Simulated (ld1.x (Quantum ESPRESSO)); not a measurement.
# Pseudopotential generation for selenium: TM, PBEsol, part 2 of 2

Task: generate the file, and judge it by its errors in other configurations, its logarithmic derivatives, its ghosts and its cutoff.

ld1.x (Quantum ESPRESSO) 7.5; PBEsol, scalar-relativistic. Earlier steps stand in the parts before.

## 3. Testing the new file in other configurations

Se.test.in

```
 &input
   title='Se', zed=34., rel=1, dft='PBESOL', iswitch=2,
   config='[Ar] 3d10 4s2 4p4 4f-2'
 /
 &test
   file_pseudo='Se.UPF', nconf=8,
   configts(1)='3s2 3p6 3d10 4s2 4p4',
   configts(2)='3s2 3p6 3d10 4s2 4p3',
   configts(3)='3s2 3p6 3d10 4s2 4p2',
   configts(4)='3s2 3p6 3d10 4s2 4p1',
   configts(5)='3s2 3p6 3d10 4s0 4p6',
   configts(6)='3s2 3p6 3d10 4s2 4p4.3',
   configts(7)='3s2 3p6 3d9 4s2 4p4',
   configts(8)='3s2 3p5 3d10 4s2 4p4'
 /
```

Run with:

```sh
$ ld1.x < Se.test.in > Se.test.out
```

Se.test.out, the pseudopotential blocks, each with the warnings that came before it:

```text
     Warning: convergence not achieved
     ---------------------- Testing the pseudopotential ----------------------

     Se
     scalar relativistic calculation

     atomic number is 34.00   valence charge is 24.00
     dft =PBESOL   lsd =0 sic =0 latt =0  beta=0.20 tr2=1.0E-14
     mesh =1211 r(mesh) =  99.34906 xmin = -7.00 dx = 0.01250

     n l     nl             e AE (Ry)        e PS (Ry)    De AE-PS (Ry)
     1 0     3S   1( 2.00)      -15.66185      -15.66279        0.00094
     2 1     3P   1( 6.00)      -11.22730      -11.22763        0.00032
     3 2     3D   1(10.00)       -3.90422       -3.90429        0.00007
     2 0     4S   1( 2.00)       -1.27091       -1.27455        0.00364
     3 1     4P   1( 4.00)       -0.47848       -0.47301       -0.00547  !

     eps = 1.4E-13  iter =201

     Etot =   -4856.606378 Ry,   -2428.303189 Ha,  -66077.495998 eV
     Etotps =  -737.616612 Ry,    -368.808306 Ha,  -10035.785267 eV

     Ekin =     453.032206 Ry,     226.516103 Ha,    6163.817176 eV
     Encl =   -1662.166026 Ry,    -831.083013 Ha,  -22614.920865 eV
     Ehrt =     613.123345 Ry,     306.561672 Ha,    8341.968077 eV
     Ecxc =     -56.590545 Ry,     -28.295272 Ha,    -769.953583 eV
     Epseu=     -85.015593 Ry,     -42.507797 Ha,   -1156.696073 eV

     ---------------------- End of pseudopotential test ----------------------

     Warning: convergence not achieved
     ---------------------- Testing the pseudopotential ----------------------

     Se
     scalar relativistic calculation

     atomic number is 34.00   valence charge is 24.00
     dft =PBESOL   lsd =0 sic =0 latt =0  beta=0.20 tr2=1.0E-14
     mesh =1211 r(mesh) =  99.34906 xmin = -7.00 dx = 0.01250

     n l     nl             e AE (Ry)        e PS (Ry)    De AE-PS (Ry)
     1 0     3S   1( 2.00)      -16.43437      -16.43122       -0.00315
     2 1     3P   1( 6.00)      -11.99967      -11.99589       -0.00378
     3 2     3D   1(10.00)       -4.67523       -4.67138       -0.00385
     2 0     4S   1( 2.00)       -1.97535       -1.97666        0.00131
     3 1     4P   1( 3.00)       -1.13318       -1.12446       -0.00872  !

     eps = 2.2E-12  iter =201

     Etot =   -4855.808946 Ry,   -2427.904473 Ha,  -66066.646387 eV
     Etotps =  -736.826144 Ry,    -368.413072 Ha,  -10025.030406 eV
     dEtot_ae =       0.797432 Ry
     dEtot_ps =       0.790468 Ry,   Delta E=       0.006964 Ry

     Ekin =     452.489804 Ry,     226.244902 Ha,    6156.437415 eV
     Encl =   -1643.696486 Ry,    -821.848243 Ha,  -22363.629973 eV
     Ehrt =     595.447198 Ry,     297.723599 Ha,    8101.471841 eV
     Ecxc =     -56.009672 Ry,     -28.004836 Ha,    -762.050411 eV
     Epseu=     -85.056988 Ry,     -42.528494 Ha,   -1157.259277 eV

     ---------------------- End of pseudopotential test ----------------------

     Warning: convergence not achieved
     ---------------------- Testing the pseudopotential ----------------------

     Se
     scalar relativistic calculation

     atomic number is 34.00   valence charge is 24.00
     dft =PBESOL   lsd =0 sic =0 latt =0  beta=0.20 tr2=1.0E-14
     mesh =1211 r(mesh) =  99.34906 xmin = -7.00 dx = 0.01250

     n l     nl             e AE (Ry)        e PS (Ry)    De AE-PS (Ry)
     1 0     3S   1( 2.00)      -17.33509      -17.32756       -0.00753  !
     2 1     3P   1( 6.00)      -12.90001      -12.89181       -0.00820  !
     3 2     3D   1(10.00)       -5.57281       -5.56489       -0.00792  !
     2 0     4S   1( 2.00)       -2.76859       -2.76782       -0.00077
     3 1     4P   1( 2.00)       -1.87353       -1.86140       -0.01213  !

     eps = 2.3E-12  iter =201

     Etot =   -4854.311980 Ry,   -2427.155990 Ha,  -66046.279128 eV
     Etotps =  -735.339346 Ry,    -367.669673 Ha,  -10004.801480 eV
     dEtot_ae =       2.294398 Ry
     dEtot_ps =       2.277266 Ry,   Delta E=       0.017131 Ry

     Ekin =     451.597805 Ry,     225.798902 Ha,    6144.301145 eV
     Encl =   -1622.118356 Ry,    -811.059178 Ha,  -22070.044555 eV
     Ehrt =     575.711872 Ry,     287.855936 Ha,    7832.959056 eV
     Ecxc =     -55.336111 Ry,     -27.668056 Ha,    -752.886152 eV
     Epseu=     -85.194555 Ry,     -42.597278 Ha,   -1159.130975 eV

     ---------------------- End of pseudopotential test ----------------------

     Warning: convergence not achieved
     ---------------------- Testing the pseudopotential ----------------------

     Se
     scalar relativistic calculation

     atomic number is 34.00   valence charge is 24.00
     dft =PBESOL   lsd =0 sic =0 latt =0  beta=0.20 tr2=1.0E-14
     mesh =1211 r(mesh) =  99.34906 xmin = -7.00 dx = 0.01250

     n l     nl             e AE (Ry)        e PS (Ry)    De AE-PS (Ry)
     1 0     3S   1( 2.00)      -18.34214      -18.32967       -0.01247  !
     2 1     3P   1( 6.00)      -13.90639      -13.89319       -0.01320  !
     3 2     3D   1(10.00)       -6.57481       -6.56242       -0.01239  !
     2 0     4S   1( 2.00)       -3.62854       -3.62569       -0.00285
     3 1     4P   1( 1.00)       -2.67908       -2.66313       -0.01595  !

     eps = 5.6E-13  iter =201

     Etot =   -4852.040763 Ry,   -2426.020381 Ha,  -66015.377641 eV
     Etotps =  -733.081768 Ry,    -366.540884 Ha,   -9974.085574 eV
     dEtot_ae =       4.565615 Ry
     dEtot_ps =       4.534844 Ry,   Delta E=       0.030771 Ry

     Ekin =     450.350571 Ry,     225.175285 Ha,    6127.331663 eV
     Encl =   -1597.954256 Ry,    -798.977128 Ha,  -21741.275236 eV
     Ehrt =     554.576387 Ry,     277.288193 Ha,    7545.396134 eV
     Ecxc =     -54.606261 Ry,     -27.303131 Ha,    -742.956033 eV
     Epseu=     -85.448208 Ry,     -42.724104 Ha,   -1162.582101 eV

     ---------------------- End of pseudopotential test ----------------------

     ---------------------- Testing the pseudopotential ----------------------

     Se
     scalar relativistic calculation

     atomic number is 34.00   valence charge is 24.00
     dft =PBESOL   lsd =0 sic =0 latt =0  beta=0.20 tr2=1.0E-14
     mesh =1211 r(mesh) =  99.34906 xmin = -7.00 dx = 0.01250

     n l     nl             e AE (Ry)        e PS (Ry)    De AE-PS (Ry)
     1 0     3S   1( 2.00)      -15.89678      -15.90748        0.01070  !
     2 1     3P   1( 6.00)      -11.46096      -11.47097        0.01001  !
     3 2     3D   1(10.00)       -4.13259       -4.14214        0.00955  !
     2 0     4S   1( 0.00)       -1.38847       -1.39534        0.00688  !
     3 1     4P   1( 6.00)       -0.56610       -0.56192       -0.00417

     eps = 7.5E-15  iter =103

     Etot =   -4854.990904 Ry,   -2427.495452 Ha,  -66055.516356 eV
     Etotps =  -735.980861 Ry,    -367.990431 Ha,  -10013.529742 eV
     dEtot_ae =       1.615474 Ry
     dEtot_ps =       1.635751 Ry,   Delta E=      -0.020277 Ry

     Ekin =     455.085175 Ry,     227.542587 Ha,    6191.749234 eV
     Encl =   -1656.258407 Ry,    -828.129204 Ha,  -22534.543624 eV
     Ehrt =     608.156828 Ry,     304.078414 Ha,    8274.395167 eV
     Ecxc =     -56.388662 Ry,     -28.194331 Ha,    -767.206826 eV
     Epseu=     -86.575795 Ry,     -43.287897 Ha,   -1177.923693 eV

     ---------------------- End of pseudopotential test ----------------------

     Warning: convergence not achieved
     ---------------------- Testing the pseudopotential ----------------------

     Se
     scalar relativistic calculation

     atomic number is 34.00   valence charge is 24.00
     dft =PBESOL   lsd =0 sic =0 latt =0  beta=0.20 tr2=1.0E-14
     mesh =1211 r(mesh) =  99.34906 xmin = -7.00 dx = 0.01250

     n l     nl             e AE (Ry)        e PS (Ry)    De AE-PS (Ry)
     1 0     3S   1( 2.00)      -15.46074      -15.46291        0.00217
     2 1     3P   1( 6.00)      -11.02621      -11.02777        0.00156
     3 2     3D   1(10.00)       -3.70330       -3.70457        0.00127
     2 0     4S   1( 2.00)       -1.08238       -1.08683        0.00445
     3 1     4P   1( 4.30)       -0.30363       -0.29916       -0.00447

     eps = 1.2E-12  iter =201

     Etot =   -4856.723386 Ry,   -2428.361693 Ha,  -66079.087967 eV
     Etotps =  -737.732146 Ry,    -368.866073 Ha,  -10037.357185 eV
     dEtot_ae =      -0.117008 Ry
     dEtot_ps =      -0.115534 Ry,   Delta E=      -0.001474 Ry

     Ekin =     453.126967 Ry,     226.563483 Ha,    6165.106452 eV
     Encl =   -1666.965198 Ry,    -833.482599 Ha,  -22680.216928 eV
     Ehrt =     617.862730 Ry,     308.931365 Ha,    8406.450703 eV
     Ecxc =     -56.739110 Ry,     -28.369555 Ha,    -771.974920 eV
     Epseu=     -85.017535 Ry,     -42.508768 Ha,   -1156.722493 eV

     ---------------------- End of pseudopotential test ----------------------

     ---------------------- Testing the pseudopotential ----------------------

     Se
     scalar relativistic calculation

     atomic number is 34.00   valence charge is 24.00
     dft =PBESOL   lsd =0 sic =0 latt =0  beta=0.20 tr2=1.0E-14
     mesh =1211 r(mesh) =  99.34906 xmin = -7.00 dx = 0.01250

     n l     nl             e AE (Ry)        e PS (Ry)    De AE-PS (Ry)
     1 0     3S   1( 2.00)      -17.36070      -17.36839        0.00770  !
     2 1     3P   1( 6.00)      -12.90876      -12.91678        0.00802  !
     3 2     3D   1( 9.00)       -5.56116       -5.55597       -0.00519  !
     2 0     4S   1( 2.00)       -2.17689       -2.18206        0.00517  !
     3 1     4P   1( 4.00)       -1.26855       -1.25909       -0.00946  !

     eps = 5.9E-15  iter = 83

     Etot =   -4851.896025 Ry,   -2425.948012 Ha,  -66013.408376 eV
     Etotps =  -732.907300 Ry,    -366.453650 Ha,   -9971.711811 eV
     dEtot_ae =       4.710353 Ry
     dEtot_ps =       4.709312 Ry,   Delta E=       0.001041 Ry

     Ekin =     438.981682 Ry,     219.490841 Ha,    5972.650046 eV
     Encl =   -1616.701339 Ry,    -808.350670 Ha,  -21996.342292 eV
     Ehrt =     578.320229 Ry,     289.160115 Ha,    7868.447563 eV
     Ecxc =     -54.626046 Ry,     -27.313023 Ha,    -743.225224 eV
     Epseu=     -78.881825 Ry,     -39.440913 Ha,   -1073.241904 eV

     ---------------------- End of pseudopotential test ----------------------

     ---------------------- Testing the pseudopotential ----------------------

     Se
     scalar relativistic calculation

     atomic number is 34.00   valence charge is 24.00
     dft =PBESOL   lsd =0 sic =0 latt =0  beta=0.20 tr2=1.0E-14
     mesh =1211 r(mesh) =  99.34906 xmin = -7.00 dx = 0.01250

     n l     nl             e AE (Ry)        e PS (Ry)    De AE-PS (Ry)
     1 0     3S   1( 2.00)      -17.39525      -17.40310        0.00786  !
     2 1     3P   1( 5.00)      -12.94500      -12.95064        0.00564  !
     3 2     3D   1(10.00)       -5.57970       -5.58872        0.00902  !
     2 0     4S   1( 2.00)       -2.18074       -2.18588        0.00514  !
     3 1     4P   1( 4.00)       -1.27027       -1.26061       -0.00967  !

     eps = 7.0E-15  iter =135

     Etot =   -4844.543658 Ry,   -2422.271829 Ha,  -65913.374330 eV
     Etotps =  -725.545927 Ry,    -362.772963 Ha,   -9871.555227 eV
     dEtot_ae =      12.062720 Ry
     dEtot_ps =      12.070685 Ry,   Delta E=      -0.007965 Ry

     Ekin =     457.104452 Ry,     228.552226 Ha,    6219.222895 eV
     Encl =   -1615.784893 Ry,    -807.892446 Ha,  -21983.873402 eV
     Ehrt =     577.723113 Ry,     288.861557 Ha,    7860.323392 eV
     Ecxc =     -54.575184 Ry,     -27.287592 Ha,    -742.533212 eV
     Epseu=     -90.013415 Ry,     -45.006707 Ha,   -1224.694900 eV

     ---------------------- End of pseudopotential test ----------------------
```

Excitation and ionisation energies from 3s2 3p6 3d10 4s2 4p4, with the error of the potential. A star marks tests that logged a warning.

```csv
valence configuration,charge,ΔE all-electron (eV),error AE − PS (meV)
3s2 3p6 3d10 4s2 4p3 *,+1,10.850,+95
3s2 3p6 3d10 4s2 4p2 *,+2,31.217,+233
3s2 3p6 3d10 4s2 4p1 *,+3,62.118,+419
3s2 3p6 3d10 4s0 4p6,0,21.980,-276
3s2 3p6 3d10 4s2 4p4.3 *,-0.3,-1.592,-20
3s2 3p6 3d9 4s2 4p4,+1,64.088,+14
3s2 3p5 3d10 4s2 4p4,+1,164.122,-108
```

## 4. Scattering by logarithmic derivatives

Taken from the files of the generation run. The phase is arctan(r·u′/u) with u = r·R, unwrapped, with energies in Ry. A pole is an energy at which the radial function vanishes at the test radius. The pseudo phase is shifted by a multiple of π to meet the all-electron one at the reference energy. Levels narrower than the energy grid can be missing from the poles. The last column is the largest difference on the grid between −1 and +1 Ry.

| channel | radius (bohr) | reference (Ry) | poles AE | poles PS | window around the reference with phases within 0.05 rad (Ry) | largest difference near zero (rad) |
| --- | --- | --- | --- | --- | --- | --- |
| s | 0.96 | -15.66 | -13.01 | -13.01 | the whole range | 0.003 |
| p | 0.96 | -11.23 | -8.29 | -8.28 | the whole range | 0.005 |
| d | 0.96 | -3.90 | -0.93 | -0.89 | the whole range | 0.006 |
| f | 0.96 | 0.05 | none | none | the whole range | 0.000 |

Phases (rad) along the scan:

```csv
E (Ry),d AE,d PS,s AE,s PS
-18.00,1.299,1.300,0.347,0.345
-17.04,1.289,1.290,-0.501,-0.503
-16.08,1.277,1.278,-1.100,-1.100
-15.12,1.264,1.265,-1.356,-1.356
-14.16,1.248,1.249,-1.483,-1.483
-13.20,1.229,1.231,-1.559,-1.559
-12.24,1.206,1.208,-1.611,-1.611
-11.28,1.178,1.180,-1.649,-1.649
-10.32,1.140,1.143,-1.679,-1.679
-9.36,1.089,1.092,-1.705,-1.705
-8.40,1.014,1.017,-1.728,-1.728
-7.44,0.890,0.894,-1.749,-1.749
-6.48,0.659,0.664,-1.768,-1.769
-5.52,0.165,0.170,-1.788,-1.789
-4.56,-0.614,-0.613,-1.808,-1.808
-3.60,-1.130,-1.130,-1.828,-1.829
-2.64,-1.373,-1.372,-1.850,-1.851
-1.68,-1.504,-1.502,-1.873,-1.875
-0.72,-1.587,-1.583,-1.899,-1.901
0.24,-1.646,-1.641,-1.927,-1.930
1.20,-1.692,-1.686,-1.960,-1.963
2.16,-1.732,-1.724,-1.998,-2.002
3.12,-1.768,-1.757,-2.043,-2.048
4.08,-1.802,-1.789,-2.097,-2.104
```

## 5. Cutoff and ghost test in a Bessel basis

This step uses the generator's waves and projectors in a separate script. Basis: spherical Bessel functions vanishing at 20 bohr, q² up to the cutoff; potential fixed at the reference.

All-electron valence levels (Ry): 3s -15.6618, 4s -1.2709, 3p -11.2273, 4p -0.4785, 3d -3.9042. The lowest levels of each channel (Ry) by cutoff; the last column sums, over occupied levels, occupation times the distance from the level at 400 Ry. A positive value at high cutoff is not a bound level.

```csv
cutoff (Ry),s #1,s #2,p #1,p #2,d #1,f #1,Σ f·Δε (mRy)
8,-10.2723,-0.5330,-2.2215,-0.0049,0.0661,0.1161,107854.1
18,-13.4014,-0.9614,-5.1070,-0.0989,0.0600,0.1161,82987.9
35,-13.7822,-1.0778,-8.5237,-0.2747,-0.0549,0.1161,59641.5
55,-14.1060,-1.0971,-10.2791,-0.3953,-0.4034,0.1161,44456.4
90,-14.9982,-1.1902,-11.1425,-0.4656,-1.2518,0.1161,28539.5
140,-15.5390,-1.2574,-11.2184,-0.4717,-2.7330,0.1161,12032.2
230,-15.6050,-1.2663,-11.2258,-0.4728,-3.8296,0.1161,867.3
400,-15.6570,-1.2737,-11.2273,-0.4730,-3.9035,0.1161,0.0
```

The sum stays within 10 mRy only somewhere over 300 Ry and within 1 mRy only somewhere over 300 Ry. The sum leaves out empty levels, which can need more. Ghost test: no level below the all-electron spectrum of its channel (s, p, d, f tested).

## 6. Summary of results

The summary covers parts 1 to 2.

| quantity | value |
| --- | --- |
| cutoffs for 10 and 1 mRy, occupied levels | over 300 Ry and over 300 Ry |
| bound ghosts | none found |
| largest miss of a reference level | 74 meV (4p) |
| largest test error (AE − PS) | +419 meV, for 3s2 3p6 3d10 4s2 4p1 (one of 5 tests with a warning) |
| largest phase difference near zero energy, channels read | 0.006 rad |

Already in the reference configuration the 4p level is off by 74 meV; it has no partial wave or projector of its own. By total energies transferability is poor: the largest error is 419 meV on 62.1 eV, for 3s2 3p6 3d10 4s2 4p1. That test lies far up in energy; among those under 40 eV, nearer to bonding, the largest error is 276 meV. By its cutoff, over 300 Ry for the looser tolerance, it is very hard. The Bessel-basis test finds no level below the valence levels. Near zero energy the phases of the channels with partial waves agree within 0.006 rad.

Timing: the calculation behind this took 4.2 s of wall time on one thread (processor not recorded).
